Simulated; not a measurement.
# CaMg2Ge2: a trial structure relaxed, part 2 of 3

Aim: relax CaMg2Ge2 from this start, Nb2CS2 type (P-3m1, No. 164), and see where it ends.

DFT PBE, scalar-relativistic, plane waves, PAW.

## 3. A loose first relaxation

The input, input.yaml:

```yaml
crystal:
  lattice:
    - [3.5459508537, 0.0, 0.0]
    - [-1.7729754269, 3.0708835199, 0.0]
    - [0.0, 0.0, 9.2711012798]
  atoms:
    - { symbol: Ca, position: [0.0, 0.0, 0.0] }
    - { symbol: Mg, position: [0.3333333333, 0.6666666667, 0.141] }
    - { symbol: Mg, position: [0.6666666667, 0.3333333333, 0.859] }
    - { symbol: Ge, position: [0.3333333333, 0.6666666667, 0.667] }
    - { symbol: Ge, position: [0.6666666667, 0.3333333333, 0.333] }
basis:
  ecutwfc: 420
kpoints:
  mp_grid: { grid: [6, 6, 2] }
hamiltonian:
  xc: pbe
scf:
  occupations: { method: gaussian, width: 0.1 }
  lower_state_search: "off"
output:
  forces: true
  stress: true
  eigenvalues: true
relax:
  adjacent_minimum: "off"
  f_tol: 0.04
  max_steps: 70
  cell: { stress_tol: 0.4 }
```

The run is started by

```console
$ dft run input.yaml --threads 1 --pin off --max-ram 2560MiB --backend cpu --events-out ev --progress --plain --runs-dir out
```

Output:

```text
Warning: RAYON_NUM_THREADS=1 ignored (pool sized by the plan → 1); use --threads N
Engine: dft, aarch64-unknown-linux-gnu
Pseudopotentials: kind: paw
Pseudopotential: Ca, paw, valence charge 10, recommended cutoff 420 eV (normal), Ca.paw
Pseudopotential: Mg, paw, valence charge 10, recommended cutoff 420 eV (normal), Mg.paw
Pseudopotential: Ge, paw, valence charge 14, recommended cutoff 420 eV (normal), Ge.paw
Functional definition: PBE
  parameter kappa = 0.804
  parameter beta = 0.06672455060314922
  exchange = pbe_x(kappa = kappa, mu = beta*pi^2/3)
  correlation = pbe_c(beta = beta)
Crystal: 5 atoms, lattice volume = 100.955 Å³
Basis set: ecut = 420 eV, 1969 PW (Γ), exchange–correlation on 48×48×128 points (8 copies of the dense FFT grid, shifted against one another)
Bands: 35, of which v1, the nominal top of the filled ones, is band 29 counted from 1 (28 counted from 0)
Symmetry: 12 space group operations
Space group: P-3m1 (ITA 164), of the structure as read, at distance tolerance 4.7e-5 Å
k-points: 14 of 72
Non-local potential: Ca, projectors of the file, l = 0: 3, l = 1: 2, l = 2: 2
Non-local potential: Mg, projectors of the file, l = 0: 3, l = 1: 2, l = 2: 1
Non-local potential: Ge, projectors of the file, l = 0: 2, l = 1: 2, l = 2: 3, l = 3: 1
PAW form: soft (Blöchl's): semilocal exchange-correlation on the pseudo side does not see the compensation charge
PAW one-centre angular grid: Ca, 110 points (default); XC on 64 Gauss nodes
PAW one-centre angular grid: Mg, 110 points (default); XC on 64 Gauss nodes
PAW one-centre angular grid: Ge, 590 points (default); XC on 64 Gauss nodes
Initial density: superposition of atomic densities (neutral atoms: chi_scale 0, normalization atom), corrected by the library's trained network
Initial wavefunctions: pseudopotential atomic-orbital guess
Functional: x = pbe(κ = 0.804, μ = 0.2195149727645171), c = pbe(β = 0.06672455060314922)
SCF iter   1: F=—  HF=-14247.421880 eV  |F-HF|=—  |Δ(HF+E_count)|=         —  Δρ=7.12e-3  dr2=3.87e-1  ethr=1.77e-3  ⟨swp⟩=8.4  Hψ=2403  notcnv=0
preconditioner: auto → Kerker (q_TF=auto, 2.488 Å⁻¹)  [metal: Δε(μ)=0.081 eV  Ē_g=5.624 eV  σ=0.100 eV  W_gap=0.43  n_scr=36 (ndim 8)  ℏωp=13.8 eV  f_vac=0.008  D(μ)=2.48/eV (n_scr^D=12)]
SCF iter   2: F=—  HF=-14247.388532 eV  |F-HF|=—  |Δ(HF+E_count)|=   3.33e-2  Δρ=3.13e-3  dr2=8.21e-2  ethr=6.67e-4  ⟨swp⟩=2.0  Hψ=657  notcnv=0  defer=15
preconditioner: auto → Resta (q_TF=auto, 2.488 Å⁻¹)  ε∞=6.9  [insulator: Δε(μ)=0.215 eV  Ē_g=5.689 eV  σ=0.100 eV  W_gap=0.53  n_scr=36 (ndim 8)  ℏωp=13.8 eV  f_vac=0.008  D(μ)=2.56/eV (n_scr^D=12)  ε∞_Penn≈6.9]
SCF iter   3: F=—  HF=-14247.380493 eV  |F-HF|=—  |Δ(HF+E_count)|=   8.04e-3  Δρ=1.09e-3  dr2=2.07e-3  ethr=1.42e-4  ⟨swp⟩=2.0  Hψ=564  notcnv=0  defer=15
SCF iter   4: F=—  HF=-14247.380178 eV  |F-HF|=—  |Δ(HF+E_count)|=   3.15e-4  Δρ=4.22e-4  dr2=9.05e-4  ethr=3.56e-6  ⟨swp⟩=2.9  Hψ=852  notcnv=0  defer=15
SCF iter   5: F=—  HF=-14247.380100 eV  |F-HF|=—  |Δ(HF+E_count)|=   7.87e-5  Δρ=1.21e-4  dr2=4.78e-5  ethr=1.56e-6  ⟨swp⟩=2.5  Hψ=653  notcnv=0  defer=15
SCF iter   6: F=—  HF=-14247.380062 eV  |F-HF|=—  |Δ(HF+E_count)|=   3.78e-5  Δρ=7.42e-5  dr2=1.36e-5  ethr=8.24e-8  ⟨swp⟩=2.0  Hψ=766  notcnv=0  defer=18
SCF iter   7: F=—  HF=-14247.380062 eV  |F-HF|=—  |Δ(HF+E_count)|=   1.92e-8  Δρ=2.39e-5  dr2=8.99e-7  ethr=2.34e-8  ⟨swp⟩=2.0  Hψ=743  notcnv=0  defer=18
SCF iter   8: F=-14247.380063 eV  HF=-14247.380063 eV  |F-HF|=6.54e-8  |Δ(HF+E_count)|=   8.38e-7  Δρ=7.26e-6  dr2=8.67e-8  ethr=1.72e-10  ⟨swp⟩=7.0  Hψ=2286  notcnv=0
SCF 1 converged in 8 iterations: F = -14247.380063 eV  dr2 = 8.67e-8
relax step   1: F+E_penalty+E_count = -14247.38006292 eV  Δ(F+E_penalty+E_count) = +0.000e0 eV  max|allowed force component| = 3.711e0 eV/Å  Δτ_max = 0.0000 Å  P = +20.026 GPa  Ω = 100.955 Å³  (8 SCF iters, dr2 threshold 1.00e-7 eV, accepted)
Crystal: 5 atoms, lattice volume = 113.575 Å³
Basis set: ecut = 420 eV, 2227 PW (Γ), exchange–correlation on 48×48×128 points (8 copies of the dense FFT grid, shifted against one another)
Initial density: handed on by an earlier stage of this run
Initial wavefunctions: those handed on with the density
SCF iter   1: F=—  HF=-14251.215322 eV  |F-HF|=—  |Δ(HF+E_count)|=         —  Δρ=3.23e-2  dr2=1.65e1  ethr=3.10e-3  ⟨swp⟩=6.6  Hψ=1905  notcnv=0
preconditioner: auto → LDOS  [insulator: Δε(μ)=0.097 eV  Ē_g=5.986 eV  σ=0.100 eV  W_gap=0.50  n_scr=36 (ndim 8)  ℏωp=13.0 eV  f_vac=0.011  D(μ)=2.38/eV (n_scr^D=4)  ε∞_Penn≈5.7  β→1.0]
SCF iter   2: F=—  HF=-14250.289814 eV  |F-HF|=—  |Δ(HF+E_count)|=   9.26e-1  Δρ=2.42e-2  dr2=6.23e0  ethr=3.10e-3  ⟨swp⟩=3.2  Hψ=1036  notcnv=0  defer=15
SCF iter   3: F=—  HF=-14249.835077 eV  |F-HF|=—  |Δ(HF+E_count)|=   4.55e-1  Δρ=3.10e-3  dr2=4.33e-2  ethr=3.10e-3  ⟨swp⟩=3.0  Hψ=778  notcnv=0  defer=13
SCF iter   4: F=—  HF=-14249.832798 eV  |F-HF|=—  |Δ(HF+E_count)|=   2.28e-3  Δρ=1.25e-3  dr2=2.31e-3  ethr=7.46e-5  ⟨swp⟩=2.4  Hψ=710  notcnv=0  defer=14
SCF iter   5: F=—  HF=-14249.832671 eV  |F-HF|=—  |Δ(HF+E_count)|=   1.27e-4  Δρ=6.41e-4  dr2=5.04e-4  ethr=3.99e-6  ⟨swp⟩=2.0  Hψ=754  notcnv=0  defer=14
SCF iter   6: F=—  HF=-14249.832650 eV  |F-HF|=—  |Δ(HF+E_count)|=   2.20e-5  Δρ=3.34e-4  dr2=1.65e-4  ethr=8.68e-7  ⟨swp⟩=2.0  Hψ=754  notcnv=0  defer=14
SCF iter   7: F=—  HF=-14249.832479 eV  |F-HF|=—  |Δ(HF+E_count)|=   1.70e-4  Δρ=1.17e-4  dr2=2.10e-5  ethr=2.85e-7  ⟨swp⟩=2.0  Hψ=769  notcnv=0  defer=14
SCF iter   8: F=—  HF=-14249.832478 eV  |F-HF|=—  |Δ(HF+E_count)|=   1.60e-6  Δρ=2.54e-5  dr2=7.51e-7  ethr=3.62e-8  ⟨swp⟩=2.0  Hψ=737  notcnv=0  defer=14
SCF iter   9: F=-14249.832478 eV  HF=-14249.832478 eV  |F-HF|=2.01e-8  |Δ(HF+E_count)|=   8.94e-8  Δρ=5.69e-6  dr2=2.83e-8  ethr=8.62e-10  ⟨swp⟩=9.4  Hψ=2233  notcnv=0
SCF 2 converged in 9 iterations: F = -14249.832478 eV  dr2 = 2.83e-8
relax step   2: F+E_penalty+E_count = -14249.83247794 eV  Δ(F+E_penalty+E_count) = -2.452e0 eV  max|allowed force component| = 2.479e0 eV/Å  Δτ_max = 0.1960 Å  P = +10.373 GPa  Ω = 113.575 Å³  energy of the carried Pulay correction = -1.163e-3 eV  (9 SCF iters, dr2 threshold 5.00e-7 eV, accepted)
Crystal: 5 atoms, lattice volume = 121.482 Å³
Basis set: ecut = 420 eV, 2373 PW (Γ), exchange–correlation on 48×48×128 points (8 copies of the dense FFT grid, shifted against one another)
SCF iter   1: F=—  HF=-14251.713757 eV  |F-HF|=—  |Δ(HF+E_count)|=         —  Δρ=2.15e-2  dr2=7.66e0  ethr=3.10e-3  ⟨swp⟩=6.9  Hψ=1899  notcnv=0
preconditioner: auto → Resta (q_TF=auto, 2.412 Å⁻¹)  ε∞=5.9  [insulator: Δε(μ)=0.139 eV  Ē_g=5.688 eV  σ=0.100 eV  W_gap=0.67  n_scr=36 (ndim 8)  ℏωp=12.6 eV  f_vac=0.008  D(μ)=2.06/eV (n_scr^D=4)  ε∞_Penn≈5.9]
SCF iter   2: F=—  HF=-14251.166080 eV  |F-HF|=—  |Δ(HF+E_count)|=   5.48e-1  Δρ=8.15e-3  dr2=6.11e-1  ethr=3.10e-3  ⟨swp⟩=2.9  Hψ=701  notcnv=0  defer=10
preconditioner: auto → Kerker (q_TF=auto, 2.412 Å⁻¹)  [metal: Δε(μ)=0.055 eV  Ē_g=5.256 eV  σ=0.100 eV  W_gap=0.29  n_scr=36 (ndim 8)  ℏωp=12.6 eV  f_vac=0.008  D(μ)=5.28/eV (n_scr^D=50)]
SCF iter   3: F=—  HF=-14251.120092 eV  |F-HF|=—  |Δ(HF+E_count)|=   4.60e-2  Δρ=3.58e-3  dr2=1.69e-2  ethr=1.05e-3  ⟨swp⟩=2.2  Hψ=596  notcnv=0  defer=12
SCF iter   4: F=—  HF=-14251.120080 eV  |F-HF|=—  |Δ(HF+E_count)|=   1.18e-5  Δρ=9.97e-4  dr2=1.18e-3  ethr=2.91e-5  ⟨swp⟩=2.0  Hψ=782  notcnv=0  defer=12
SCF iter   5: F=—  HF=-14251.119547 eV  |F-HF|=—  |Δ(HF+E_count)|=   5.34e-4  Δρ=3.90e-4  dr2=3.33e-4  ethr=2.04e-6  ⟨swp⟩=2.0  Hψ=749  notcnv=0  defer=12
SCF iter   6: F=—  HF=-14251.119440 eV  |F-HF|=—  |Δ(HF+E_count)|=   1.07e-4  Δρ=1.48e-4  dr2=4.96e-5  ethr=5.75e-7  ⟨swp⟩=1.8  Hψ=505  notcnv=0  defer=12
SCF iter   7: F=—  HF=-14251.119435 eV  |F-HF|=—  |Δ(HF+E_count)|=   5.08e-6  Δρ=3.48e-5  dr2=2.18e-6  ethr=8.55e-8  ⟨swp⟩=2.9  Hψ=851  notcnv=0  defer=12
SCF iter   8: F=-14251.119435 eV  HF=-14251.119435 eV  |F-HF|=5.85e-8  |Δ(HF+E_count)|=   6.69e-7  Δρ=1.08e-5  dr2=2.87e-7  ethr=8.62e-10  ⟨swp⟩=8.6  Hψ=2231  notcnv=0
SCF 3 converged in 8 iterations: F = -14251.119435 eV  dr2 = 2.87e-7
relax step   3: F+E_penalty+E_count = -14251.11943518 eV  Δ(F+E_penalty+E_count) = -1.287e0 eV  max|allowed force component| = 1.656e0 eV/Å  Δτ_max = 0.1947 Å  P = +5.924 GPa  Ω = 121.482 Å³  energy of the carried Pulay correction = -1.824e-3 eV  (8 SCF iters, dr2 threshold 5.00e-7 eV, accepted)
[... from here on, the SCF cycles and remarks between the steps are left out ...]
relax step   4: F+E_penalty+E_count = -14251.95676210 eV  Δ(F+E_penalty+E_count) = -8.373e-1 eV  max|allowed force component| = 9.288e-1 eV/Å  Δτ_max = 0.1949 Å  P = +3.023 GPa  Ω = 127.122 Å³  energy of the carried Pulay correction = -2.269e-3 eV  (8 SCF iters, dr2 threshold 5.00e-7 eV, accepted)
relax step   5: F+E_penalty+E_count = -14252.61345643 eV  Δ(F+E_penalty+E_count) = -6.567e-1 eV  max|allowed force component| = 9.879e-1 eV/Å  Δτ_max = 0.1949 Å  P = +1.060 GPa  Ω = 129.345 Å³  energy of the carried Pulay correction = -2.438e-3 eV  (8 SCF iters, dr2 threshold 5.00e-7 eV, accepted)
relax step   6: F+E_penalty+E_count = -14253.25895975 eV  Δ(F+E_penalty+E_count) = -6.455e-1 eV  max|allowed force component| = 1.630e0 eV/Å  Δτ_max = 0.1949 Å  P = +0.183 GPa  Ω = 128.880 Å³  energy of the carried Pulay correction = -2.403e-3 eV  (7 SCF iters, dr2 threshold 5.00e-7 eV, accepted)
relax step   7: F+E_penalty+E_count = -14254.04085443 eV  Δ(F+E_penalty+E_count) = -7.819e-1 eV  max|allowed force component| = 1.245e0 eV/Å  Δτ_max = 0.1961 Å  P = +0.491 GPa  Ω = 127.699 Å³  energy of the carried Pulay correction = -2.313e-3 eV  (8 SCF iters, dr2 threshold 5.00e-7 eV, accepted)
relax step   8: F+E_penalty+E_count = -14254.38338908 eV  Δ(F+E_penalty+E_count) = -3.425e-1 eV  max|allowed force component| = 2.761e-1 eV/Å  Δτ_max = 0.1949 Å  P = +1.797 GPa  Ω = 128.024 Å³  energy of the carried Pulay correction = -2.338e-3 eV  (8 SCF iters, dr2 threshold 5.00e-7 eV, accepted)
relax step   9: F+E_penalty+E_count = -14254.36511144 eV  Δ(F+E_penalty+E_count) = +1.828e-2 eV  max|allowed force component| = 2.607e-1 eV/Å  Δτ_max = 0.1521 Å  P = -0.980 GPa  Ω = 137.926 Å³  energy of the carried Pulay correction = -3.062e-3 eV  (9 SCF iters, dr2 threshold 5.00e-7 eV, rejected (line search))
relax step  10: F+E_penalty+E_count = -14254.43524278 eV  Δ(F+E_penalty+E_count) = -5.185e-2 eV  max|allowed force component| = 7.254e-2 eV/Å  Δτ_max = 0.0565 Å  P = +0.044 GPa  Ω = 133.719 Å³  energy of the carried Pulay correction = -2.762e-3 eV  (9 SCF iters, accepted)
relax step  11: F+E_penalty+E_count = -14254.43722533 eV  Δ(F+E_penalty+E_count) = -1.983e-3 eV  max|allowed force component| = 2.221e-2 eV/Å  Δτ_max = 0.0194 Å  P = +0.041 GPa  Ω = 133.680 Å³  energy of the carried Pulay correction = -2.759e-3 eV  (6 SCF iters, dr2 threshold 3.29e-7 eV, accepted)
relax step  12: F+E_penalty+E_count = -14254.45945406 eV  Δ(F+E_penalty+E_count) = -2.223e-2 eV  max|allowed force component| = 2.588e-2 eV/Å  Δτ_max = 0.0000 Å  P = +0.393 GPa  Ω = 133.680 Å³  stress off target by 4.53e-1 GPa  SCF on the basis re-selected at this cell (its energy is not comparable with the rows above)  (8 SCF iters)
relax step  13: F+E_penalty+E_count = -14254.46164122 eV  Δ(F+E_penalty+E_count) = -2.187e-3 eV  max|allowed force component| = 1.581e-2 eV/Å  Δτ_max = 0.0057 Å  P = +0.048 GPa  Ω = 135.046 Å³  energy of the carried Pulay correction = -1.042e-4 eV  (6 SCF iters, dr2 threshold 5.00e-7 eV, accepted)
iter 1 solved again at ethr=1.41e-6 eV; its pass at ethr=3.10e-3 eV (dr2=8.20e-4 eV) is discarded
SCF iter   1: F=—  HF=-14254.460150 eV  |F-HF|=—  |Δ(HF+E_count)|=         —  Δρ=3.37e-4  dr2=3.84e-6  ethr=1.41e-6  ⟨swp⟩=2.1  Hψ=3423  notcnv=0
eigensolver tolerance schedule: the retry pair's looser diagonalisation over-reported the residual by 212.57 of it (diagonalisation noise at 0.11 of the residual, at the tolerance the schedule requests for it); recorded, not acted on — ethr = c·dr2/N_el stays at c = 1.0e-1
preconditioner: auto → Kerker (q_TF=auto, 2.370 Å⁻¹)  [metal: Δε(μ)=0.014 eV  Ē_g=5.844 eV  σ=0.100 eV  W_gap=0.08  n_scr=36 (ndim 8)  ℏωp=12.0 eV  f_vac=0.000  D(μ)=2.23/eV (n_scr^D=4)]
SCF iter   2: F=—  HF=-14254.461329 eV  |F-HF|=—  |Δ(HF+E_count)|=   1.18e-3  Δρ=1.71e-4  dr2=1.05e-6  ethr=6.62e-9  ⟨swp⟩=2.1  Hψ=660  notcnv=0
SCF iter   3: F=—  HF=-14254.461734 eV  |F-HF|=—  |Δ(HF+E_count)|=   4.05e-4  Δρ=9.50e-6  dr2=7.70e-8  ethr=1.81e-9  ⟨swp⟩=2.0  Hψ=607  notcnv=0
SCF iter   4: F=—  HF=-14254.461735 eV  |F-HF|=—  |Δ(HF+E_count)|=   8.91e-7  Δρ=3.58e-6  dr2=3.99e-8  ethr=1.33e-10  ⟨swp⟩=2.0  Hψ=758  notcnv=0
SCF iter   5: F=—  HF=-14254.461735 eV  |F-HF|=—  |Δ(HF+E_count)|=   4.36e-8  Δρ=1.96e-6  dr2=1.36e-8  ethr=6.87e-11  ⟨swp⟩=2.0  Hψ=719  notcnv=0
SCF iter   6: F=-14254.461735 eV  HF=-14254.461735 eV  |F-HF|=7.82e-10  |Δ(HF+E_count)|=   1.34e-8  Δρ=5.46e-7  dr2=1.51e-9  ethr=5.52e-12  ⟨swp⟩=2.9  Hψ=1835  notcnv=0
SCF 14 converged in 6 iterations: F = -14254.461735 eV  dr2 = 1.51e-9
relax step  14: F+E_penalty+E_count = -14254.46173486 eV  Δ(F+E_penalty+E_count) = -9.364e-5 eV  max|allowed force component| = 1.591e-2 eV/Å  Δτ_max = 0.0000 Å  P = +0.047 GPa  Ω = 135.046 Å³  stress off target by 7.78e-2 GPa  SCF on the basis re-selected at this cell (its energy is not comparable with the rows above)  (6 SCF iters)
basis re-selected at this cell: Δ(F+E_penalty+E_count) = -9.364e-5 eV, ΔP = -0.002 GPa vs the last step (what re-selecting the basis moved, of the pressure what is left beyond the Pulay correction that the steps carried, after the strain that the cell walked since its last selection, with what the two solves' SCF thresholds leave and, on support functions, any second-order correction that the steps lacked; it is no measure of the basis error at this ecutwfc). This SCF's stress stands 7.78e-2 GPa from its target on what of the cell is left free (relax.cell.stress_tol is 4.00e-1 GPa) and its largest allowed force component is 1.59e-2 eV/Å (relax.f_tol is 4.00e-2 eV/Å): within both
SCF converged after 6 iterations
Free energy (F): -14254.461735 eV
Harris-Foulkes:  -14254.461735 eV  (|F-HF|=7.82e-10)
Internal energy: -14254.450602 eV  (E = F + TS)
E sigma→0 (E₀):  -14254.456168 eV
Entropy (-TS):   -0.011133 eV (-2.227 meV/atom)
Fermi energy:    6.180793 eV
--- Per-component energies (eV) ---
  E_band       = -1223.415149
  E_kinetic    = 647.495700
  E_local      = -11120.870294  (includes V_loc(G=0)·N_el)
  E_nonlocal   = 1090.390706
  E_hartree    = 4637.967129
  E_xc         = -343.754176
  E_vxc        = -371.725543  (∫ρ·V_xc dr)
  E_paw        = -5481.651607  (= ΣΔE_a)
  E_vpaw       = -744.639394  (= ΣTr[D̂ρ^β])
  E_aug_tail   = 0.000630  (compensation charges beyond the density's cutoff)
  E_ewald      = -3684.028689
  E_smearing   = -0.011133  (= −TS)
  E_closure    = -0.000000  (closes the sum)
  Σ components = -14254.461735   (vs F -14254.461735, Δ=0.00e0)
--- Forces (eV/Å), atoms counted from 1 ---
  atom   1  Ca    -0.00000000     0.00000000     0.00000000
  atom   2  Mg    -0.00000000    -0.00000000     0.01590932
  atom   3  Mg     0.00000000     0.00000000    -0.01590932
  atom   4  Ge    -0.00000000    -0.00000000    -0.00511434
  atom   5  Ge     0.00000000     0.00000000     0.00511434
  max |Σ_I F_I| component: 1.85e-17 eV/Å
--- Stress (GPa, compression-positive) ---
        0.077765      -0.000000       0.000000
       -0.000000       0.077765       0.000000
        0.000000       0.000000      -0.015372
  P = ⅓ Tr σ = 0.0467 GPa (0.467 kbar)
--- Band table (eV; the first three rows and the last of 14) ---
  k-point 0: bands = ["-69.9744", "-69.9744", "-36.7398", "-36.7398", "-36.7398", "-36.7398", "-36.7081", "-36.7080", "-35.6044", "-18.2957", "-18.2957", "-18.2234", "-18.2234", "-18.2015", "-18.1236", "-18.0886", "-18.0886", "-18.0379", "-18.0379", "-16.6065", "-16.5414", "-16.5414", "-5.5353", "-0.4988", "1.8956", "4.5081", "4.9137", "6.0924", "6.0924", "7.2329", "8.2083", "8.7729", "8.7729", "9.5064", "9.5064"]
  k-point 1: bands = ["-69.9744", "-69.9744", "-36.7398", "-36.7398", "-36.7398", "-36.7398", "-36.7081", "-36.7081", "-35.6044", "-18.2957", "-18.2957", "-18.2234", "-18.2234", "-18.2015", "-18.1236", "-18.0886", "-18.0886", "-18.0379", "-18.0379", "-16.6065", "-16.5414", "-16.5414", "-5.5347", "-0.5486", "2.7405", "2.7618", "6.0929", "6.0929", "6.5172", "7.2635", "7.5491", "8.7633", "8.7633", "9.4356", "9.4356"]
  k-point 2: bands = ["-69.9744", "-69.9744", "-36.7403", "-36.7403", "-36.7400", "-36.7400", "-36.7081", "-36.7080", "-35.6021", "-18.2944", "-18.2856", "-18.2226", "-18.2130", "-18.1939", "-18.1293", "-18.0978", "-18.0919", "-18.0487", "-18.0368", "-16.6026", "-16.5689", "-16.5480", "-5.2064", "-0.2616", "2.2765", "3.3390", "5.0628", "5.2538", "5.4678", "7.5813", "8.2319", "8.4988", "9.0589", "9.0740", "9.4162"]
  k-point 13: bands = ["-69.9743", "-69.9743", "-36.7412", "-36.7412", "-36.7412", "-36.7412", "-36.7078", "-36.7078", "-35.5939", "-18.2903", "-18.2176", "-18.2176", "-18.1785", "-18.1585", "-18.1585", "-18.1375", "-18.1067", "-18.1067", "-18.0336", "-16.6174", "-16.6174", "-16.5887", "-2.2625", "-2.2625", "2.0818", "3.4245", "3.4245", "5.6370", "5.9480", "5.9480", "6.7878", "6.7878", "7.7021", "8.5484", "9.3616"]
--- Relaxed structure (12 steps of the walk, 11 accepted, 2 SCFs on fresh bases) ---
  F+E_penalty+E_count = -14254.46173486 eV   max|allowed force component| = 1.591e-2 eV/Å   (the final SCF, on the basis selected at the relaxed cell)
  cell:  # Å, volume = 135.0460 Å³
    - [3.898468085495091, 3.1737331613557364e-11, 4.684887617814415e-17]
    - [-1.949234042775031, 3.376172397865765, 3.0814879110195774e-33]
    - [1.2248919790735026e-16, 7.071917138595964e-17, 10.260368828096608]
  atoms:
    - { symbol: Ca, position: [8.02974136930194e-34, 4.363976179082155e-34, -5.987546630755319e-19] }
    - { symbol: Mg, position: [0.33333333333333326, 0.6666666666666666, 0.26306770415291497] }
    - { symbol: Mg, position: [0.6666666666666666, 0.33333333333333337, 0.7369322958470849] }
    - { symbol: Ge, position: [0.33333333333333326, 0.6666666666666666, 0.557650594075254] }
    - { symbol: Ge, position: [0.6666666666666666, 0.33333333333333337, 0.4423494059247459] }
```

Wall time 50 s (1 thread of Arm Neoverse V1, shared host); peak memory 0.4 GiB.

Step by step:

```
step  E - E(step 1) (eV/cell)  largest force component (eV/Å)  pressure (GPa)  volume (Å³)
   1                   0.0000                          3.7109           20.03       100.95
   2                  -2.4524                          2.4795           10.37       113.58
   3                  -3.7394                          1.6560            5.92       121.48
   4                  -4.5767                          0.9288            3.02       127.12
   5                  -5.2334                          0.9879            1.06       129.34
   6                  -5.8789                          1.6295            0.18       128.88
   7                  -6.6608                          1.2452            0.49       127.70
   8                  -7.0033                          0.2761            1.80       128.02
   9                  -6.9850                          0.2607           -0.98       137.93
  10                  -7.0552                          0.0725            0.04       133.72
  11                  -7.0572                          0.0222            0.04       133.68
  12                  -7.0794                          0.0259            0.39       133.68
  13                  -7.0816                          0.0158            0.05       135.05
  14                  -7.0817                          0.0159            0.05       135.05
```

Step 1 is the start. Steps 12, 14 each repeat the geometry before them on a plane-wave basis chosen anew, so the energy can jump there without any move. Step 9 was tried and not accepted.

|  | before | after | change |
| --- | --- | --- | --- |
| a (Å) | 3.546 | 3.898 | +9.9 % |
| b (Å) | 3.546 | 3.898 | +9.9 % |
| c (Å) | 9.271 | 10.260 | +10.7 % |
| volume (Å³/atom) | 20.19 | 27.01 | +33.8 % |
| shortest distance (Å) | 2.429 | 2.543 | +4.7 % |
| space group (0.01 Å) | P-3m1 | P-3m1 | same |

The run keeps the 12 symmetry operations of the start, so it could not have lowered the symmetry.

(Continued in part 3 of 3.)
